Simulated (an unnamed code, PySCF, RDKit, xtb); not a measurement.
# Isomers of C3H7BF2O2, a sample narrowed down, part 3 of 3

Which of a sample of isomers of C3H7BF2O2 is the most stable in the gas at 298.15 K, and what are its properties? The sample is small against all isomers, and the most stable one of this formula need not be in it.

xtb, the unnamed code and PySCF; isolated molecules. Earlier steps stand in the parts before.

### 14 Electronic excitations (TD-PBE0/def2-SVPD)

An in-house driver calls PySCF's response routines at TD-PBE0/def2-SVPD; it has no typed input.

The program printed:

```text
coarse grid: 13032 points
cycle   1  E = -492.5273737220  dE =  9.442e-01  |g| = 9.958e-01  |ddm| = 5.324e+00
cycle   2  E = -492.3378726048  dE =  1.895e-01  |g| = 1.440e+00  |ddm| = 2.397e+00
cycle   3  E = -492.7101287831  dE = -3.723e-01  |g| = 8.659e-02  |ddm| = 1.391e+00
cycle   4  E = -492.7114500647  dE = -1.321e-03  |g| = 4.050e-02  |ddm| = 1.541e-01
cycle   5  E = -492.7118430379  dE = -3.930e-04  |g| = 5.912e-03  |ddm| = 5.909e-02
cycle   6  E = -492.7118497075  dE = -6.670e-06  |g| = 2.230e-03  |ddm| = 1.234e-02
final grid: 128064 points
cycle   7  E = -492.7907546851  dE = -4.988e-05  |g| = 1.011e-02  |ddm| = 1.191e-01
cycle   8  E = -492.7907344129  dE =  2.027e-05  |g| = 1.465e-02  |ddm| = 2.623e-02
cycle   9  E = -492.7907751280  dE = -4.072e-05  |g| = 7.581e-04  |ddm| = 1.442e-02
cycle  10  E = -492.7907752367  dE = -1.087e-07  |g| = 2.803e-04  |ddm| = 1.261e-03
cycle  11  E = -492.7907752537  dE = -1.701e-08  |g| = 5.945e-05  |ddm| = 4.474e-04
cycle  12  E = -492.7907752542  dE = -5.355e-10  |g| = 2.764e-05  |ddm| = 1.018e-04
converged SCF energy = -492.7907752542

Static polarisability (au): isotropic 59.853, principal 54.463 59.842 65.255

Singlet excitations
state   eV       nm        f      main configurations
  1   8.0655    153.7   0.03754   H->L 0.95
  2   8.2295    150.7   0.01644   H->L+1 0.91
  3   8.2806    149.7   0.00108   H-1->L 0.92
  4   8.7584    141.6   0.02627   H-2->L 0.88
  5   8.9904    137.9   0.02268   H->L+2 0.69, H-1->L+1 0.18
  6   9.0354    137.2   0.00292   H-2->L+1 0.72, H->L+2 0.15
  7   9.1999    134.8   0.02208   H->L+3 0.45, H-1->L+1 0.19, H-1->L+2 0.17
  8   9.2431    134.1   0.02632   H-1->L+2 0.44, H-3->L 0.20, H-1->L+1 0.10

Triplet excitations (Tamm-Dancoff, eV): 7.5889 7.8623 7.9410
```

The roots found:

```
excited state  energy (eV)  strength
            1        8.066    0.0375
            2        8.229    0.0164
            3        8.281    0.0011
            4        8.758    0.0263
            5        8.990    0.0227
            6        9.035    0.0029
            7        9.200    0.0221
            8        9.243    0.0263
```

### 15 NMR shieldings (GIAO PBE0/pcSseg-1)

An in-house driver calls PySCF's response routines at GIAO PBE0/pcSseg-1; it has no typed input.

The program printed:

```text
coarse grid: 13032 points
cycle   1  E = -492.8064848668  dE =  1.007e+00  |g| = 1.056e+00  |ddm| = 3.231e+00
cycle   2  E = -492.6281532379  dE =  1.783e-01  |g| = 1.492e+00  |ddm| = 1.499e+00
cycle   3  E = -492.9987308895  dE = -3.706e-01  |g| = 8.927e-02  |ddm| = 9.348e-01
cycle   4  E = -493.0001546023  dE = -1.424e-03  |g| = 4.134e-02  |ddm| = 9.792e-02
cycle   5  E = -493.0005431735  dE = -3.886e-04  |g| = 6.827e-03  |ddm| = 3.623e-02
cycle   6  E = -493.0005514932  dE = -8.320e-06  |g| = 2.211e-03  |ddm| = 5.898e-03
final grid: 128064 points
cycle   7  E = -493.0791531092  dE = -5.424e-05  |g| = 1.003e-02  |ddm| = 2.440e-02
cycle   8  E = -493.0791350722  dE =  1.804e-05  |g| = 1.444e-02  |ddm| = 1.554e-02
cycle   9  E = -493.0791725190  dE = -3.745e-05  |g| = 7.434e-04  |ddm| = 8.905e-03
cycle  10  E = -493.0791726138  dE = -9.485e-08  |g| = 2.937e-04  |ddm| = 6.959e-04
cycle  11  E = -493.0791726317  dE = -1.793e-08  |g| = 5.679e-05  |ddm| = 2.209e-04
cycle  12  E = -493.0791726322  dE = -5.012e-10  |g| = 2.583e-05  |ddm| = 4.951e-05
converged SCF energy = -493.0791726322

GIAO shielding tensors (ppm)
atom      isotropic    diamagn.    paramagn.     s11        s22        s33       span
  0 C      176.264     247.670     -71.406    169.009    172.483    187.299     18.290
  1 C      156.355     255.683     -99.328    143.522    153.776    171.766     28.245
  2 C       59.845     238.011    -178.166     33.887     65.616     80.032     46.146
  3 B       70.882     195.783    -124.901     57.029     61.935     93.680     36.651
  4 F      321.148     478.060    -156.912    201.513    347.723    414.208    212.695
  5 F      305.826     472.824    -166.998    179.021    322.928    415.529    236.508
  6 O      214.422     384.179    -169.757    113.362    260.331    269.573    156.210
  7 O      201.527     391.892    -190.365     81.472    246.047    277.061    195.589
  8 H       30.263      29.296       0.967     25.308     28.586     36.895     11.587
  9 H       30.250      31.472      -1.222     25.988     28.965     35.796      9.808
 10 H       29.664      29.279       0.385     24.522     28.038     36.433     11.911
 11 H       29.893      30.784      -0.891     26.756     28.046     34.876      8.119
 12 H       27.358      29.309      -1.951     21.505     23.096     37.474     15.969
 13 H       25.918      33.634      -7.716     17.333     25.973     34.449     17.116
 14 H       25.310      28.341      -3.031     22.786     24.405     28.739      5.953
```

Isotropic shieldings, averaged over atoms that the bond graph makes equivalent (absolute, not shifts):

```
       atoms  shielding (ppm)
          C1            176.3
          C2            156.4
          C3             59.8
          B4             70.9
      F5, F6            313.5
      O7, O8            208.0
H9, H10, H11            30.06
         H12            29.89
    H13, H14            26.64
         H15            25.31
```

### 16 The cation at the same geometry (PBE0/def2-SVPD)

input.yaml reads:

```yaml
crystal:
  periodic: [false, false, false]
  atoms:
    - {symbol: C, position_ang: [-0.683160, -0.910380, 1.438080]}
    - {symbol: C, position_ang: [-1.448782, -0.363372, 0.215906]}
    - {symbol: C, position_ang: [-1.291074, 1.134185, 0.088423]}
    - {symbol: B, position_ang: [-0.984785, -1.139352, -1.099634]}
    - {symbol: F, position_ang: [0.031935, 1.455671, -0.180448]}
    - {symbol: F, position_ang: [-1.610722, 1.780698, 1.240069]}
    - {symbol: O, position_ang: [-1.658001, -2.272101, -1.436699]}
    - {symbol: O, position_ang: [0.070648, -0.743417, -1.865143]}
    - {symbol: H, position_ang: [-0.842227, -1.994088, 1.535744]}
    - {symbol: H, position_ang: [0.398732, -0.732218, 1.337686]}
    - {symbol: H, position_ang: [-1.018958, -0.425503, 2.366690]}
    - {symbol: H, position_ang: [-2.526454, -0.553389, 0.355752]}
    - {symbol: H, position_ang: [-1.273450, -2.701596, -2.213298]}
    - {symbol: H, position_ang: [0.487520, 0.061416, -1.525872]}
    - {symbol: H, position_ang: [-1.895664, 1.573931, -0.724042]}
basis:
  gaussian: {orbitals: def2-SVPD}
total_charge: 1
magnetization: {spin_polarized: true, initial_magnetization: 1}
hamiltonian: {xc: pbe0}
```

Launch:

```sh
$ dft run input.yaml --threads 4 --pin off --max-ram 7830MiB --events-out events.jsonl --progress --plain --runs-dir runs
```

The program printed (excerpt; [...] marks lines left out):

```text
Warning: RAYON_NUM_THREADS=4 ignored (pool sized by the plan → 4); use --threads N
Functional definition: PBE0
  name "PBE0"
[...]
1854 factors; their error is unknown
[...]
mean field -13398.32587038 eV, -492.3793940251 hartree, gradient 2.2e-6 eV, S^2 0.753828; 6 other end points of the search recorded, 0 dependent functions left out
reference -13398.32591542 eV, -492.3793956801 hartree; 32, 31 occupied and 196, 197 virtual orbitals, 1854 factors
Total energy: -13398.32591542 eV, -492.3793956801 hartree
```

Wall time 34 s (4 threads of Arm Neoverse V1, shared host); peak memory 1.4 GiB.

Difference from the parent: 11.19 eV.

### 17 The anion at the same geometry (PBE0/def2-SVPD)

input.yaml reads:

```yaml
crystal:
  periodic: [false, false, false]
  atoms:
    - symbol: C
      position_ang: [-0.683160, -0.910380, 1.438080]
    - symbol: C
      position_ang: [-1.448782, -0.363372, 0.215906]
    - symbol: C
      position_ang: [-1.291074, 1.134185, 0.088423]
    - symbol: B
      position_ang: [-0.984785, -1.139352, -1.099634]
    - symbol: F
      position_ang: [0.031935, 1.455671, -0.180448]
    - symbol: F
      position_ang: [-1.610722, 1.780698, 1.240069]
    - symbol: O
      position_ang: [-1.658001, -2.272101, -1.436699]
    - symbol: O
      position_ang: [0.070648, -0.743417, -1.865143]
    - symbol: H
      position_ang: [-0.842227, -1.994088, 1.535744]
    - symbol: H
      position_ang: [0.398732, -0.732218, 1.337686]
    - symbol: H
      position_ang: [-1.018958, -0.425503, 2.366690]
    - symbol: H
      position_ang: [-2.526454, -0.553389, 0.355752]
    - symbol: H
      position_ang: [-1.273450, -2.701596, -2.213298]
    - symbol: H
      position_ang: [0.487520, 0.061416, -1.525872]
    - symbol: H
      position_ang: [-1.895664, 1.573931, -0.724042]
basis:
  gaussian:
    orbitals: def2-SVPD
total_charge: -1
magnetization:
  spin_polarized: true
  initial_magnetization: 1
scf:
  lower_state_search: "off"
hamiltonian:
  xc: pbe0
```

Launch:

```sh
$ dft run input.yaml --threads 4 --pin off --max-ram 7830MiB --events-out events.jsonl --progress --plain --runs-dir runs
```

The program printed (excerpt; [...] marks lines left out):

```text
Warning: RAYON_NUM_THREADS=4 ignored (pool sized by the plan → 4); use --threads N
Functional definition: PBE0
  name "PBE0"
[...]
1854 factors; their error is unknown
[...]
mean field -13408.54578837 eV, -492.7549690838 hartree, gradient 5.2e-6 eV, S^2 0.750121; 0 other end points of the search recorded, 0 dependent functions left out
reference -13408.54582831 eV, -492.7549705517 hartree; 33, 32 occupied and 195, 196 virtual orbitals, 1854 factors
Total energy: -13408.54582831 eV, -492.7549705517 hartree
Checks for a lower state left out: stability, starts, cluster_reference, orbital_swaps, neighbouring_geometries, increment
```

Run time: 9 s. Hardware: 4 threads of Arm Neoverse V1, shared host; peak memory 0.88 GiB.

Parent less the species with the added electron: -0.97 eV. The extra electron isn't bound at this geometry, so the number measures the basis, not the molecule.

### 18 The triplet at the same geometry (PBE0/def2-SVPD)

input.yaml reads:

```yaml
crystal:
  periodic: [false, false, false]
  atoms:
    - {symbol: C, position_ang: [-0.683160, -0.910380, 1.438080]}
    - {symbol: C, position_ang: [-1.448782, -0.363372, 0.215906]}
    - {symbol: C, position_ang: [-1.291074, 1.134185, 0.088423]}
    - {symbol: B, position_ang: [-0.984785, -1.139352, -1.099634]}
    - {symbol: F, position_ang: [0.031935, 1.455671, -0.180448]}
    - {symbol: F, position_ang: [-1.610722, 1.780698, 1.240069]}
    - {symbol: O, position_ang: [-1.658001, -2.272101, -1.436699]}
    - {symbol: O, position_ang: [0.070648, -0.743417, -1.865143]}
    - {symbol: H, position_ang: [-0.842227, -1.994088, 1.535744]}
    - {symbol: H, position_ang: [0.398732, -0.732218, 1.337686]}
    - {symbol: H, position_ang: [-1.018958, -0.425503, 2.366690]}
    - {symbol: H, position_ang: [-2.526454, -0.553389, 0.355752]}
    - {symbol: H, position_ang: [-1.273450, -2.701596, -2.213298]}
    - {symbol: H, position_ang: [0.487520, 0.061416, -1.525872]}
    - {symbol: H, position_ang: [-1.895664, 1.573931, -0.724042]}
basis:
  gaussian: {orbitals: def2-SVPD}
magnetization: {spin_polarized: true, initial_magnetization: 2}
hamiltonian: {xc: pbe0}
```

Launch:

```sh
$ dft run input.yaml --threads 4 --pin off --max-ram 7830MiB --events-out events.jsonl --progress --plain --runs-dir runs
```

The program printed (excerpt; [...] marks lines left out):

```text
Warning: RAYON_NUM_THREADS=4 ignored (pool sized by the plan → 4); use --threads N
Functional definition: PBE0
  name "PBE0"
[...]
1854 factors; their error is unknown
[...]
mean field -13401.87653553 eV, -492.5098785625 hartree, gradient 8.6e-6 eV, S^2 2.005450; 7 other end points of the search recorded, 0 dependent functions left out
reference -13401.87658806 eV, -492.5098804930 hartree; 33, 31 occupied and 195, 197 virtual orbitals, 1854 factors
Total energy: -13401.87658806 eV, -492.5098804930 hartree
```

Run time: 39 s. Hardware: 4 threads of Arm Neoverse V1, shared host; peak memory 1.4 GiB.

It lies 7.64 eV above the singlet.

### 19 Results

The summary covers parts 1 to 3.

| quantity | value |
| --- | --- |
| lowest structure found | C[C@H](B(O)O)C(F)F, singlet |
| next finalist | OB(O)CCC(F)F, singlet, 0.0 kcal/mol higher in G |
| share at equilibrium, among the finalists | 51.8 % |
| funnel | 45 starts, 38 minima at GFN2-xTB, 17 screening runs, 3 relaxed, 3 ranked |
| dipole moment (PBE0/def2-SVPD) | 1.07 D |
| HOMO energy (PBE0/def2-SVPD) | -9.11 eV |
| LUMO energy (PBE0/def2-SVPD) | 0.03 eV |
| HOMO–LUMO gap (PBE0/def2-SVPD) | 9.15 eV |
| lowest excitation (TD-PBE0/def2-SVPD) | 8.07 eV (f = 0.038) |
| lowest triplet excitation, same level, Tamm-Dancoff | 7.59 eV |
| vertical ionisation energy | 11.19 eV |
| vertical electron affinity | -0.97 eV (unbound: the value depends on the basis) |
| vertical triplet less singlet | +7.64 eV |

`C[C@H](B(O)O)C(F)F` comes out lowest. Its margin of 0.0 kcal/mol is inside the likely error of CCSD(T)/def2-SVP + MP2/def2-TZVPP - MP2/def2-SVP with harmonic terms (about 1.5 kcal/mol), so the order of the first two is not settled. GFN2-xTB, r2SCAN-D4/def2-SVP, B3LYP-D3(BJ)/def2-SVP and MP2/def2-SVP already put its bonding pattern lowest among the structures in one piece; HF/STO-3G favours the singlet CB(F)OCOCF; HF/def2-SVP favours the singlet OB(O)CCC(F)F. 9 minima inside the window were never screened. The search is not exhaustive (a finite list of starts, one conformer a finalist), so a lower isomer can't be ruled out. Only 12 drawn patterns were tried, so whole families of isomers are missing, and the result ranks this sample alone. The lowest isomer need not be the one that is made and kept in a bottle, which depends on barriers.
